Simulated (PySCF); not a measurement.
# C5H8O2 (SMILES C=C(CC)C(=O)O) at 6 levels

Aim: a comparison of 6 runs (CAM-B3LYP/6-31G*, PBE0/6-31G*, SVWN5/6-31G*, r2SCAN/6-31G*, revPBE/6-31G*, wB97X/6-31G*) of C5H8O2. Input form: a Python script.

The results are computed with PySCF 2.14.0.

1 further run of the same task is left out (set aside as unsound or not needed).

## (1) The system as given

C5H8O2 has 15 atoms, charge 0, and is taken as a singlet. As SMILES, `C=C(CC)C(=O)O`. Geometry: relaxed at GFN2-xTB. This is one conformer, not always the lowest.

Bond lengths: C1–C2 1.329 Å, C2–C3 1.501 Å, C3–C4 1.530 Å, C2–C5 1.484 Å, C5–O6 1.206 Å, C5–O7 1.343 Å, C1–H8 1.076 Å, C1–H9 1.077 Å, C3–H10 1.091 Å, C3–H11 1.091 Å, C4–H12 1.087 Å, C4–H13 1.087 Å, C4–H14 1.088 Å, O7–H15 0.970 Å. Some angles: C1–C2–C3 123.7°, C1–C2–C5 121.0°, C3–C2–C5 115.2°, C2–C3–C4 110.6°, C2–C5–O6 124.7°, C2–C5–O7 113.8°, O6–C5–O7 121.6°, C2–C1–H8 121.7°, C2–C1–H9 121.2°, C2–C3–H10 108.9°.

## (2) The energy at CAM-B3LYP/6-31G(d) (spherical functions) (run 1)

run.py

```python
# C=C(CC)C(=O)O
from pyscf import gto, dft

system = gto.M(
    atom='''
C     -0.134000     0.706220     1.670200
C      0.012190     0.496860     0.365500
C      1.136190    -0.299620    -0.230400
C      0.682570    -1.728950    -0.533190
C     -0.968160     1.034950    -0.610100
O     -0.860150     0.951040    -1.808570
O     -2.016790     1.651160    -0.039600
H     -0.964070     1.266280     2.063740
H      0.578690     0.321670     2.380690
H      1.450530     0.175120    -1.161250
H      1.978600    -0.319470     0.462160
H     -0.132900    -1.718100    -1.251760
H      1.505440    -2.302350    -0.952570
H      0.341540    -2.220660     0.375520
H     -2.609680     1.985850    -0.730380
''',
    max_memory=1860,
    basis='6-31g*',
    verbose=4,
)

ks = dft.RKS(system)
ks.xc = 'cam-b3lyp'
ks.grids.level = 5
ks.conv_tol = 1e-10
ks.kernel()
if not ks.converged:
    ks = ks.newton().run(ks.mo_coeff, ks.mo_occ)

e_tot = ks.e_tot
print('Final energy', e_tot)
```

Command:

```bash
OMP_NUM_THREADS=1 python run.py
```

What it wrote:

```text
PySCF version 2.14.0

[... 87 lines left out ...]
converged SCF energy = -345.618258448997
Final energy -345.618258448997
```

Run time: 96 s. Hardware: 1 thread of Intel Xeon at 2.70GHz, shared host; peak memory 0.64 GiB.

## (3) The energy at PBE0/6-31G(d) (spherical functions) (run 2)

input.py

```python
from pyscf import gto, dft

mol = gto.M(
    atom='''
C     -0.134000     0.706220     1.670200
C      0.012190     0.496860     0.365500
C      1.136190    -0.299620    -0.230400
C      0.682570    -1.728950    -0.533190
C     -0.968160     1.034950    -0.610100
O     -0.860150     0.951040    -1.808570
O     -2.016790     1.651160    -0.039600
H     -0.964070     1.266280     2.063740
H      0.578690     0.321670     2.380690
H      1.450530     0.175120    -1.161250
H      1.978600    -0.319470     0.462160
H     -0.132900    -1.718100    -1.251760
H      1.505440    -2.302350    -0.952570
H      0.341540    -2.220660     0.375520
H     -2.609680     1.985850    -0.730380
''',
    max_memory=1860,
    charge=0,
    basis='6-31g*',
    verbose=3,
    spin=0,
)

calc0 = dft.RKS(mol, xc='pbe0')
calc0.conv_tol = 1e-10
calc0.grids.level = 5
calc0.kernel()
if not calc0.converged:
    calc0 = calc0.newton().run(calc0.mo_coeff, calc0.mo_occ)

etot = calc0.e_tot
print(f'total energy: {etot:.8f} hartree')
```

Command:

```bash
OMP_NUM_THREADS=1 python input.py
```

What it wrote:

```text
converged SCF energy = -345.391306949211
total energy: -345.39130695 hartree
```

Wall time 51 s (1 thread of Intel Xeon at 2.70GHz, shared host); peak memory 0.64 GiB.

Runs 3 to 5 aren't shown in full; the table further down has their settings and results.

## (4) The energy at wB97X/6-31G(d) (spherical functions) (run 6)

job.py

```python
from pyscf import gto, dft

mol = gto.Mole()
mol.atom = '''
C       -0.134000       0.706220       1.670200
C        0.012190       0.496860       0.365500
C        1.136190      -0.299620      -0.230400
C        0.682570      -1.728950      -0.533190
C       -0.968160       1.034950      -0.610100
O       -0.860150       0.951040      -1.808570
O       -2.016790       1.651160      -0.039600
H       -0.964070       1.266280       2.063740
H        0.578690       0.321670       2.380690
H        1.450530       0.175120      -1.161250
H        1.978600      -0.319470       0.462160
H       -0.132900      -1.718100      -1.251760
H        1.505440      -2.302350      -0.952570
H        0.341540      -2.220660       0.375520
H       -2.609680       1.985850      -0.730380
'''
mol.max_memory = 1860
mol.basis = '6-31g*'
mol.verbose = 3
mol.spin = 0
mol.build()

ks = dft.RKS(mol, xc='wb97x')
ks.grids.level = 5
ks.conv_tol = 1e-10
ks.kernel()
if not ks.converged:
    ks = ks.newton().run(ks.mo_coeff, ks.mo_occ)

e_final = ks.e_tot
print(f'total energy: {e_final:.8f} hartree')
```

Command:

```bash
OMP_NUM_THREADS=1 python job.py
```

What it wrote:

```text
converged SCF energy = -345.699960301445
total energy: -345.69996030 hartree
```

It took 1.7 min on 1 thread of Intel Xeon at 2.70GHz, shared host; peak memory 0.64 GiB.

## (5) The series

```
run                                   level  energy (Eh)  dipole moment (D)  HOMO energy (eV)  LUMO energy (eV)  wall time
  1  CAM-B3LYP/6-31G* (spherical functions)  -345.618258               1.61             -8.93              0.30       96 s
  2       PBE0/6-31G* (spherical functions)  -345.391307               1.60             -7.66             -0.94       51 s
  3      SVWN5/6-31G* (spherical functions)  -342.886242               1.45             -6.18             -2.07       29 s
  4     r2SCAN/6-31G* (spherical functions)  -345.588297               1.56             -6.44             -1.81       88 s
  5     revPBE/6-31G* (spherical functions)  -345.678548               1.45             -5.93             -1.78       47 s
  6      wB97X/6-31G* (spherical functions)  -345.699960               1.62             -9.99              1.31    1.7 min
```

## (6) Results

```
            quantity          value
 run 6: total energy  -345.69996 Eh
run 6: dipole moment         1.62 D
  run 6: HOMO energy       -9.99 eV
  run 6: LUMO energy        1.31 eV
run 6: HOMO–LUMO gap       11.30 eV
```

In words: The dipole moment (its size) runs from 1.45 D (SVWN5/6-31G*) to 1.62 D (wB97X/6-31G*). The HOMO–LUMO gap runs from 4.11 eV (SVWN5/6-31G*) to 11.30 eV (wB97X/6-31G*). Totals of different functionals can't be ranked against each other. All runs together took 6.9 min, the longest 1.7 min.
